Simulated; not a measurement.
**C3H7NSi: rigid torsion scan in Python**

Wanted for C3H7NSi: a rigid torsion scan.

Computed with an electronic-structure code, driven from Python. Level of theory: PBE/cc-pVDZ.

## Step 1: Starting point

Bond lengths: Si1–C2 1.866 Å, C2–C3 1.497 Å, C3–C4 1.417 Å, C3–N5 1.537 Å, C4–N5 1.246 Å, Si1–H6 1.484 Å, Si1–H7 1.486 Å, Si1–H8 1.485 Å, C2–H9 1.096 Å, C2–H10 1.097 Å, C3–H11 1.083 Å, C4–H12 1.090 Å. Angles (14 of 22 angles, heavy atoms first): Si1–C2–C3 114.1°, C2–C3–C4 124.9°, C2–C3–N5 116.6°, C4–C3–N5 49.7°, C3–C4–N5 70.2°, C3–N5–C4 60.1°, Si1–C2–H9 109.0°, Si1–C2–H10 108.4°, C3–C2–H9 108.5°, C3–C2–H10 110.1°, C2–Si1–H6 110.8°, C2–Si1–H7 109.5°, C2–Si1–H8 109.9°, C2–C3–H11 114.3°.

No structure file is read: the coordinates are typed or built in the script.

## Step 2: The script

File torsion_c3h7nsi.py:

```python
'''Energy of C3H7NSi as one group turns about a bond.'''

import warnings

import dft as az
from ase import Atoms

params = {
    'basis_set': 'cc-pVDZ',
    'functional': 'pbe',
    'force_tol': 0.02,
}

warnings.simplefilter('ignore', az.DeckWarning)

atoms = Atoms(['Si', 'C', 'C', 'C', 'N', 'H', 'H', 'H', 'H', 'H', 'H', 'H'], positions=[
    (1.5729, 0.6702, -0.369),
    (-0.031, -0.2011, -0.7558),
    (-0.7446, -0.7324, 0.448),
    (-1.8389, -0.0983, 1.0881),
    (-2.2564, -0.9701, 0.3015),
    (2.215, 1.1695, -1.6108),
    (1.3072, 1.8165, 0.5383),
    (2.5007, -0.2602, 0.3231),
    (0.1723, -1.0359, -1.4361),
    (-0.6793, 0.4949, -1.3018),
    (-0.2308, -1.5434, 0.9492),
    (-1.987, 0.6903, 1.8256),
])

# start the scan from a relaxed geometry
first = (
    az.Crystal.molecule_from_ase(atoms).calculation()
    .basis(gaussian=params['basis_set'])
    .functional(params['functional'])
    .scf(lower_state_search='standard')
    .relax(force_tolerance=params['force_tol'], max_steps=80)
)
atoms.positions = first.run().report['positions_ang']

start = atoms.get_dihedral(0, 1, 2, 3)
energies = {}
for turn in range(0, 360, 30):
    turned = atoms.copy()
    turned.set_dihedral(0, 1, 2, 3, start + turn, indices=[2, 3, 4, 10, 11])
    calc = az.Crystal.molecule_from_ase(turned).calculation()
    calc = calc.basis(gaussian=params['basis_set'])
    calc = calc.functional(params['functional'])
    calc = calc.scf(lower_state_search='standard')
    energies[round((start + turn) % 360)] = calc.run().report['free_energy_ev']
floor = min(energies.values())
print('dihedral Si0-C1-C2-C3 (deg)   E - E(min) (eV)')
for angle, e in sorted(energies.items()):
    print(f'{angle:8d} {(e - floor):14.3f}  ' + '#' * int(30 * (e - floor) / max(max(energies.values()) - floor, 1e-9)))
```

## Step 3: What the engine is handed

The engine receives this input (first run):

```yaml
crystal:
  periodic: [false, false, false]
  atoms:
    - { symbol: Si, position_ang: [1.5729, 0.6702, -0.369] }
    - { symbol: C, position_ang: [-0.031, -0.2011, -0.7558] }
    - { symbol: C, position_ang: [-0.7446, -0.7324, 0.448] }
    - { symbol: C, position_ang: [-1.8389, -0.0983, 1.0881] }
    - { symbol: "N", position_ang: [-2.2564, -0.9701, 0.3015] }
    - { symbol: H, position_ang: [2.215, 1.1695, -1.6108] }
    - { symbol: H, position_ang: [1.3072, 1.8165, 0.5383] }
    - { symbol: H, position_ang: [2.5007, -0.2602, 0.3231] }
    - { symbol: H, position_ang: [0.1723, -1.0359, -1.4361] }
    - { symbol: H, position_ang: [-0.6793, 0.4949, -1.3018] }
    - { symbol: H, position_ang: [-0.2308, -1.5434, 0.9492] }
    - { symbol: H, position_ang: [-1.987, 0.6903, 1.8256] }
basis:
  gaussian:
    orbitals: cc-pVDZ
hamiltonian:
  xc: pbe
scf:
  lower_state_search: standard
relax:
  f_tol: 0.02
  max_steps: 80
```

## Step 4: Running it

Command:

```bash
> python torsion_c3h7nsi.py
```

The log of the run:

```text
dihedral Si0-C1-C2-C3 (deg)   E - E(min) (eV)
       2          0.090  ############################
      32          0.091  ############################
      62          0.033  ##########
      92          0.000
     122          0.038  ############
     152          0.094  ##############################
     182          0.083  ##########################
     212          0.034  ##########
     242          0.024  #######
     272          0.049  ###############
     302          0.060  ###################
     332          0.046  ##############
```

Wall time 78 s (1 thread of Arm Neoverse V1, shared host); peak memory 0.23 GiB.

## Step 5: The relaxation of run 0, step by step

Relaxation path:

| step | energy from step 1 (eV) | largest force component (eV/Å) |
| --- | --- | --- |
| 1 | 0.0000 | 1.9594 |
| 2 | -0.1800 | 0.8152 |
| 3 | -0.2459 | 0.4667 |
| 4 | -0.2462 | 0.2154 |
| 5 | -0.2597 | 0.2149 |
| 6 | -0.2460 | 0.6252 |
| 7 | -0.2630 | 0.0313 |
| 8 | -0.2633 | 0.0155 |

Step 1 is the start. Step 6 was tried and not accepted.

Before: Bond lengths: Si1–C2 1.866 Å, C2–C3 1.497 Å, C3–C4 1.417 Å, C3–N5 1.537 Å, C4–N5 1.246 Å, Si1–H6 1.484 Å, Si1–H7 1.486 Å, Si1–H8 1.485 Å, C2–H9 1.096 Å, C2–H10 1.097 Å, C3–H11 1.083 Å, C4–H12 1.090 Å. Angles (14 of 22 angles, heavy atoms first): Si1–C2–C3 114.1°, C2–C3–C4 124.9°, C2–C3–N5 116.6°, C4–C3–N5 49.7°, C3–C4–N5 70.2°, C3–N5–C4 60.1°, Si1–C2–H9 109.0°, Si1–C2–H10 108.4°, C3–C2–H9 108.5°, C3–C2–H10 110.1°, C2–Si1–H6 110.8°, C2–Si1–H7 109.5°, C2–Si1–H8 109.9°, C2–C3–H11 114.3°.

After: Bond lengths: Si1–C2 1.914 Å, C2–C3 1.514 Å, C3–C4 1.460 Å, C3–N5 1.567 Å, C4–N5 1.273 Å, Si1–H6 1.511 Å, Si1–H7 1.511 Å, Si1–H8 1.511 Å, C2–H9 1.112 Å, C2–H10 1.110 Å, C3–H11 1.106 Å, C4–H12 1.101 Å. Angles (14 of 22 angles, heavy atoms first): Si1–C2–C3 113.2°, C2–C3–C4 123.0°, C2–C3–N5 118.7°, C4–C3–N5 49.6°, C3–C4–N5 69.6°, C3–N5–C4 60.8°, Si1–C2–H9 108.0°, Si1–C2–H10 108.1°, C3–C2–H9 110.4°, C3–C2–H10 110.1°, C2–Si1–H6 110.2°, C2–Si1–H7 110.3°, C2–Si1–H8 110.3°, C2–C3–H11 115.6°.

Run 0 is this relaxation; the runs after it count from 1.

## Step 6: The engine's runs

The 12 runs, in the order started:

| run | turn (°) | energy from run 1 (eV) | SCF cycles | CPU time (s) |
| --- | --- | --- | --- | --- |
| 1 | 0 | 0.0000 | 18 | 3.2 |
| 2 | 30 | 0.0382 | 18 | 2.9 |
| 3 | 60 | 0.0943 | 18 | 3.3 |
| 4 | 90 | 0.0830 | 18 | 3 |
| 5 | 120 | 0.0337 | 18 | 3.3 |
| 6 | 150 | 0.0242 | 18 | 3.3 |
| 7 | 180 | 0.0489 | 18 | 3.3 |
| 8 | 210 | 0.0605 | 18 | 3.3 |
| 9 | 240 | 0.0455 | 18 | 3.3 |
| 10 | 270 | 0.0901 | 18 | 3.3 |
| 11 | 300 | 0.0907 | 18 | 3.3 |
| 12 | 330 | 0.0331 | 18 | 3.2 |

## Step 7: Outcome

| quantity | value |
| --- | --- |
| runs compared | 12 |
| range of energy | 0.094 eV |
| lowest point, turn (°) | 0 |

The lowest point is at 92° and the highest at 152°, 0.094 eV (9.1 kJ/mol) above it, with the rest of the molecule held. Run 0: After 6 moves the largest shift is 0.108 Å. The scan is rigid and the energies are electronic, in a modest basis. With rigid groups the curve can differ much from the relaxed path, the start wasn't checked as a minimum of this torsion, and equivalent turns needn't return to the same energy.
